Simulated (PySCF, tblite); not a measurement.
# C₅H₆NOSe radical: geometry, infrared bands and EPR parameters

What infrared bands and EPR parameters should C₅H₆NOSe radical (`O=[C]NC1=CCC[Se]1`) show?

Computed with tblite 0.8.0 and PySCF 2.14.0, with density-fitted response routines of our own, on a single molecule in the gas phase. Atoms count from 0, in the outputs and in this text.

## 1. The molecule as given

14 atoms, charge 0, multiplicity 2; geometry from: force field or distance geometry start.

Bonds of the start (Å): O0–C1 1.25, C1–N2 1.43, N2–C3 1.44, C3–C4 1.33, C4–C5 1.44, C5–C6 1.51, C6–Se7 1.98, Se7–C3 1.94, N2–H8 1.04, C4–H9 1.11, C5–H10 1.13, C5–H11 1.11, C6–H12 1.11, C6–H13 1.09.

## 2. Geometry optimisation with GFN2-xTB

What the job is given:

```
{"job": {"kind": "relax", "xc": "GFN2-xTB", "basis": "xTB"}, "charge": 0, "multiplicity": 2}
O      2.267600     1.873000     0.663300
C      2.970400     0.888700     0.360900
N      2.292300    -0.271300    -0.135700
C      0.860700    -0.190200    -0.278600
C     -0.057200    -0.947700     0.306100
C     -1.429300    -0.652300    -0.019600
C     -1.696800     0.829600    -0.177100
Se    -0.121800     1.098800    -1.347400
H      2.789900    -1.146200    -0.411500
H      0.247300    -1.765800     0.995100
H     -2.077500    -0.960600     0.857000
H     -1.849900    -1.202700    -0.883800
H     -1.569300     1.406700     0.756900
H     -2.627100     1.039500    -0.707800
```

Launch:

```sh
OMP_NUM_THREADS=1 python probes_run.py task.json out
```

The driver reads the jobs from task.json and runs them one after another.

The program printed:

```text
step      E/eV     max force
  0    -647.41744    4.614
  1    -647.89536    4.390
  2    -648.06538    1.822
  3    -648.17457    0.981
  4    -648.27500    0.862
  5    -648.32230    0.665
  6    -648.34603    0.353
  7    -648.36034    0.283
  8    -648.37262    0.315
  9    -648.38255    0.296
 10    -648.38816    0.209
 11    -648.39154    0.187
 12    -648.39505    0.197
 13    -648.39970    0.214
 14    -648.40447    0.204
 15    -648.40860    0.149
 16    -648.41250    0.168
 17    -648.41689    0.191
 18    -648.42240    0.205
 19    -648.42912    0.208
 20    -648.43688    0.236
 21    -648.44593    0.257
 22    -648.45667    0.270
 23    -648.46902    0.299
 24    -648.48315    0.301
 25    -648.49903    0.397
 26    -648.51626    0.416
 27    -648.53650    0.433
 28    -648.55729    0.674
 29    -648.54037    1.213
 30    -648.58234    0.567
 31    -648.59199    0.393
 32    -648.60644    0.264
 33    -648.63086    0.486
 34    -648.64470    0.396
 35    -648.66348    0.323
 36    -648.67554    0.239
 37    -648.68215    0.251
 38    -648.69030    0.374
 39    -648.69709    0.343
 40    -648.70315    0.206
 41    -648.70677    0.143
 42    -648.70899    0.162
 43    -648.71072    0.116
 44    -648.71219    0.092
 45    -648.71361    0.106
 46    -648.71470    0.107
 47    -648.71585    0.092
 48    -648.71682    0.075
 49    -648.71754    0.076
 50    -648.71795    0.063
 51    -648.71823    0.042
 52    -648.71851    0.044
 53    -648.71881    0.053
 54    -648.71909    0.050
 55    -648.71936    0.045
 56    -648.71968    0.062
 57    -648.72009    0.091
 58    -648.72051    0.086
 59    -648.72082    0.042
 60    -648.72096    0.024
 61    -648.72102    0.029
 62    -648.72108    0.041
 63    -648.72115    0.027
 64    -648.72128    0.018
 65    -648.72134    0.017
 66    -648.72143    0.024
 67    -648.72150    0.025
 68    -648.72159    0.022
 69    -648.72168    0.021
 70    -648.72180    0.026
 71    -648.72194    0.028
 72    -648.72208    0.029
 73    -648.72228    0.037
 74    -648.72259    0.052
 75    -648.72316    0.079
 76    -648.72419    0.105
 77    -648.72565    0.136
 78    -648.72730    0.120
 79    -648.72843    0.052
 80    -648.72861    0.073
 81    -648.72888    0.066
 82    -648.72920    0.043
 83    -648.72947    0.037
 84    -648.72997    0.043
 85    -648.73033    0.044
 86    -648.73060    0.042
 87    -648.73093    0.046
 88    -648.73141    0.055
 89    -648.73202    0.067
 90    -648.73264    0.069
 91    -648.73307    0.047
 92    -648.73333    0.041
 93    -648.73356    0.038
 94    -648.73381    0.040
 95    -648.73399    0.034
 96    -648.73409    0.030
 97    -648.73413    0.016
 98    -648.73416    0.012
 99    -648.73418    0.012
100    -648.73419    0.010
```

Hardware: 1 thread of Arm Neoverse V2, shared host.

Along the way: (not every step is listed)

| step | energy from step 0 (eV) | largest force (eV/Å) |
| --- | --- | --- |
| 0 | 0.0000 | 4.6140 |
| 1 | -0.4779 | 4.3895 |
| 2 | -0.6479 | 1.8218 |
| 3 | -0.7571 | 0.9807 |
| 4 | -0.8576 | 0.8624 |
| 5 | -0.9049 | 0.6651 |
| 6 | -0.9286 | 0.3529 |
| 7 | -0.9429 | 0.2829 |
| 8 | -0.9552 | 0.3152 |
| 16 | -0.9951 | 0.1678 |
| 24 | -1.0657 | 0.3012 |
| 32 | -1.1890 | 0.2637 |
| 40 | -1.2857 | 0.2063 |
| 48 | -1.2994 | 0.0747 |
| 56 | -1.3022 | 0.0624 |
| 64 | -1.3038 | 0.0177 |
| 72 | -1.3046 | 0.0286 |
| 80 | -1.3112 | 0.0726 |
| 88 | -1.3140 | 0.0547 |
| 95 | -1.3165 | 0.0338 |
| 96 | -1.3166 | 0.0304 |
| 97 | -1.3167 | 0.0158 |
| 98 | -1.3167 | 0.0119 |
| 99 | -1.3167 | 0.0116 |
| 100 | -1.3167 | 0.0100 |

Distances of close pairs at the start and the end, largest changes first:

| bond | before (Å) | after (Å) | change (Å) |
| --- | --- | --- | --- |
| C1–N2 | 1.432 | 1.328 | -0.105 |
| C4–C5 | 1.441 | 1.501 | +0.060 |
| O0–C1 | 1.247 | 1.201 | -0.046 |
| N2–C3 | 1.441 | 1.402 | -0.039 |
| C5–H10 | 1.133 | 1.096 | -0.037 |
| N2–H8 | 1.044 | 1.010 | -0.034 |
| C4–H9 | 1.112 | 1.079 | -0.034 |
| C3–Se7 | 1.941 | 1.910 | -0.031 |

The next job starts from the end point, and lists it.

## 3. Harmonic vibrations with GFN2-xTB

What the job is given:

```
{"job": {"kind": "ir", "xc": "GFN2-xTB", "basis": "xTB"}, "charge": 0, "multiplicity": 2}
O      2.636214     2.012716    -0.051592
C      2.983864     0.863721    -0.028788
N      2.211985    -0.214203     0.040962
C      0.816508    -0.079250     0.053420
C     -0.067728    -1.073518     0.080493
C     -1.514939    -0.686983     0.181052
C     -1.664843     0.768048    -0.253355
Se     0.080204     1.683165     0.058461
H      2.606809    -1.143790     0.057574
H      0.210003    -2.115650     0.092440
H     -1.844647    -0.813779     1.218219
H     -2.135870    -1.336300    -0.440456
H     -2.446416     1.292155     0.291799
H     -1.871823     0.843195    -1.322395
```

The program printed:

```text
mode    cm-1     km/mol
  1      64.0      4.20
  2     103.0      2.66
  3     172.6      6.03
  4     219.1     10.46
  5     273.2      2.10
  6     325.2     17.12
  7     358.8      6.52
  8     457.5     10.47
  9     508.0      2.13
 10     537.8      7.53
 11     556.8     63.55
 12     625.1     10.09
 13     727.4     62.39
 14     730.9     20.74
 15     788.9      7.12
 16     935.9      3.23
 17     963.8      4.75
 18    1072.5      5.75
 19    1095.3      6.40
 20    1113.2     29.03
 21    1149.0     30.99
 22    1161.0      7.93
 23    1201.4      4.25
 24    1232.4     12.19
 25    1296.5      7.89
 26    1327.4     73.63
 27    1445.3      0.47
 28    1475.1      1.02
 29    1652.5      9.94
 30    1779.5    584.21
 31    2919.2     25.97
 32    2959.0     25.02
 33    2968.4     41.18
 34    3010.2     21.75
 35    3083.8     27.52
 36    3416.7     15.81
```

Hardware: 1 thread of Arm Neoverse V2, shared host.

The strongest bands and the atoms that carry them (share of the mass-weighted mode):

| cm⁻¹ | km/mol | atoms |
| --- | --- | --- |
| 557 | 63.5 | H8 83 % |
| 727 | 62.4 | C1 38 %, N2 23 %, C4 11 % |
| 1113 | 29.0 | C3 22 %, H10 21 %, N2 13 %, C5 11 % |
| 1149 | 31.0 | H8 20 %, H12 13 %, H11 12 % |
| 1327 | 73.6 | N2 38 %, H8 31 %, C1 13 % |
| 1780 | 584.2 | C1 62 %, O0 35 % |
| 2968 | 41.2 | H11 74 %, H13 16 % |
| 3084 | 27.5 | H9 92 % |

## 4. g tensor and hyperfine couplings: B3LYP/def2-TZVP-core+pcH-1

Settings changed since step 3:

```diff
@@ -1,2 +1,2 @@
-{"job": {"kind": "ir", "xc": "GFN2-xTB", "basis": "xTB"}, "charge": 0, "multiplicity": 2}
+{"job": {"kind": "epr", "basis": "pcH-1"}, "charge": 0, "multiplicity": 2}
 O      2.636214     2.012716    -0.051592
```

Method: UKS B3LYP, def2-TZVP-core on Se, pcH-1 on C H N O, non-relativistic, mean-field spin-orbit, GIAO.

The program printed:

```text
UKS, coarse grid
  cycle   1  E = -2725.49909087  |g| = 1.56e+00
  cycle   2  E = -2724.75510743  |g| = 1.58e+00
  cycle   3  E = -2725.27970762  |g| = 1.03e+00
  cycle   4  E = -2725.66498290  |g| = 1.76e-01
  cycle   5  E = -2725.66799844  |g| = 1.12e-01
  cycle   6  E = -2725.67342862  |g| = 2.66e-02
  cycle   7  E = -2725.67378121  |g| = 8.69e-03
  cycle   8  E = -2725.67381086  |g| = 4.04e-03
  cycle   9  E = -2725.67381953  |g| = 1.15e-03
  cycle  10  E = -2725.67381825  |g| = 5.55e-04
UKS, final grid
  cycle   1  E = -2725.67382967  |g| = 6.93e-04
  cycle   2  E = -2725.67382932  |g| = 1.13e-03
  cycle   3  E = -2725.67382992  |g| = 1.37e-04
  cycle   4  E = -2725.67382994  |g| = 7.56e-05
  cycle   5  E = -2725.67382994  |g| = 3.43e-05
  cycle   6  E = -2725.67382994  |g| = 2.65e-05
E = -2725.67382994 Eh   <S^2> = 0.7534 (exact 0.7500)
g shifts (ppm)      1          2          3
  rmc          -238       -238       -238
  gc             27         31       -142
  oz_so       -2937       1126       3514
  total       -3148        919       3133
hyperfine (MHz)  atom isotope    a_iso     a_fc   dipolar eigenvalues
    0   17O     -45.44     -45.40   -107.37     52.39     54.98
    1   13C     480.10     480.35    -48.92    -44.15     93.07
    2   14N      65.43      65.46     -5.58     -3.17      8.75
    3   13C      18.71      18.72     -4.92     -3.66      8.58
    4   13C       7.20       7.20     -2.62      0.43      2.19
    5   13C       0.82       0.80     -0.73     -0.18      0.91
    6   13C      17.41      17.42     -2.80     -2.74      5.53
    7  77Se     100.16      99.95    -16.51      0.56     15.96
    8    1H       2.55       2.57     -9.36     -6.40     15.76
    9    1H       2.22       2.22     -1.40     -1.03      2.42
   10    1H      -2.04      -2.04     -0.64     -0.33      0.97
   11    1H      -1.05      -1.05     -0.75     -0.23      0.98
   12    1H      -1.58      -1.59     -1.62     -0.43      2.05
   13    1H      -1.81      -1.81     -1.56     -0.28      1.84
```

It took 3.9 min on 1 thread of Arm Neoverse V2, shared host; peak memory 1.3 GiB.

Principal g values 1.99917, 2.00324, 2.00545; g(iso) = 2.00262, against 2.00232 for a free electron.

Hyperfine couplings; where a row names several nuclei, a(iso) is their mean (it holds for fast rotation or exchange) and the dipolar term the largest among them:

| nuclei | isotope | a(iso) (MHz) | a(iso) (G, at g = 2.0023) | largest dipolar term (MHz) |
| --- | --- | --- | --- | --- |
| C1 | 13C | 480.1 | 171.3 | 93.1 |
| Se7 | 77Se | 100.2 | 35.7 | -16.5 |
| N2 | 14N | 65.4 | 23.3 | 8.8 |
| O0 | 17O | -45.4 | -16.2 | -107.4 |
| C3 | 13C | 18.7 | 6.7 | 8.6 |
| C6 | 13C | 17.4 | 6.2 | 5.5 |
| C4 | 13C | 7.2 | 2.6 | -2.6 |
| H8 | 1H | 2.5 | 0.9 | 15.8 |
| H9 | 1H | 2.2 | 0.8 | 2.4 |
| H12, H13 | 1H | -1.7 | -0.6 | 2.1 |
| H10, H11 | 1H | -1.5 | -0.6 | 1.0 |
| C5 | 13C | 0.8 | 0.3 | 0.9 |

Mulliken spin populations:

O0 0.27; C1 0.67; N2 -0.01; C3 0.04; C4 -0.01; C5 0.01; C6 0.03; Se7 0.01; H8 0.00; H9 0.00; H10 0.00; H11 0.00; H12 0.00; H13 0.00

In first order the couplings over 0.8 MHz of 14N, 1H give 108 distinct lines over 50.7 G, if the averaged nuclei exchange fast; the same motion can average rows kept apart here too.

The fields below are evaluated on a grid from the run's orbitals.

ELF in a plane through or near 10 of the atoms.

Ten even steps from '0' (0.00) to '9' (0.99):
```
0000000000000000000000000000
0000000000000000000000000000
0000000000012110000000000000
0000001100046541000000000000
0001356640178774101331000000
0002688882272234215885000000
0001466384236545769998200000
0001357771132427826996100000
0257872340177436624651000000
0499992574534510698400000000
0289986845842644623420000000
0023102655648526813763000000
0000004997115334756763000000
0000007996006987313552000000
0000005882029999200100000000
0000000110039999200000000000
0000000000005774000000000000
0000000000000000000000000000
0000000000000000000000000000
0000000000000000000000000000
```
The map spans 11.3 Å across and 9.4 Å up, centred on the molecule. Atoms in the plane (x, y in Å): O0 (-2.8, 1.7), C1 (-3.1, 0.5), N2 (-2.2, -0.5), C3 (-0.8, -0.2), C4 (0.2, -1.1), C5 (1.6, -0.5), C6 (1.6, 1.0), Se7 (-0.3, 1.6), H8 (-2.5, -1.4), H9 (0.0, -2.1).

On the surface of density 0.002 e/bohr³ the electrostatic potential runs from -1.46 V near O0 to 2.49 V near H8.

The spin density lies nearest to C1 55 %; O0 27 %; N2 7 %.

## 5. Summary of results

| quantity | value |
| --- | --- |
| strongest single infrared mode (GFN2-xTB) | 1780 cm⁻¹, 584 km/mol |
| zero-point energy (GFN2-xTB) | 62.5 kcal/mol |
| g(iso) (B3LYP) | 2.00262 |
| ⟨S²⟩ | 0.753 (exact 0.75) |
| largest a(iso) (averaged by class) | 13C on C1, 480.1 MHz |
| potential on the surface of density 0.002 e/bohr³, 1st and 99th percentile | -1.46 V and 2.49 V |

**Reading.** Over 100 steps the energy fell by 1.317 eV; of the close pairs, C1–N2 changed most, 1.432 to 1.328 Å. All 36 modes are real, so the xTB geometry is a minimum. The strongest single mode, at 1780 cm⁻¹, moves mainly C1 and O0. GFN2-xTB is a fitted tight-binding method: band positions and strengths are rough. Its intensities can rank the bands wrongly. The largest share of the spin, 0.67 e, sits on C1. The isotropic g lies 0.3 ppt above the free-electron value. The hyperfine terms hold no scalar relativity, which the heavier nuclei need. The conformer search found further structures of the same energy, which may be mirror or relabelled copies of this one.
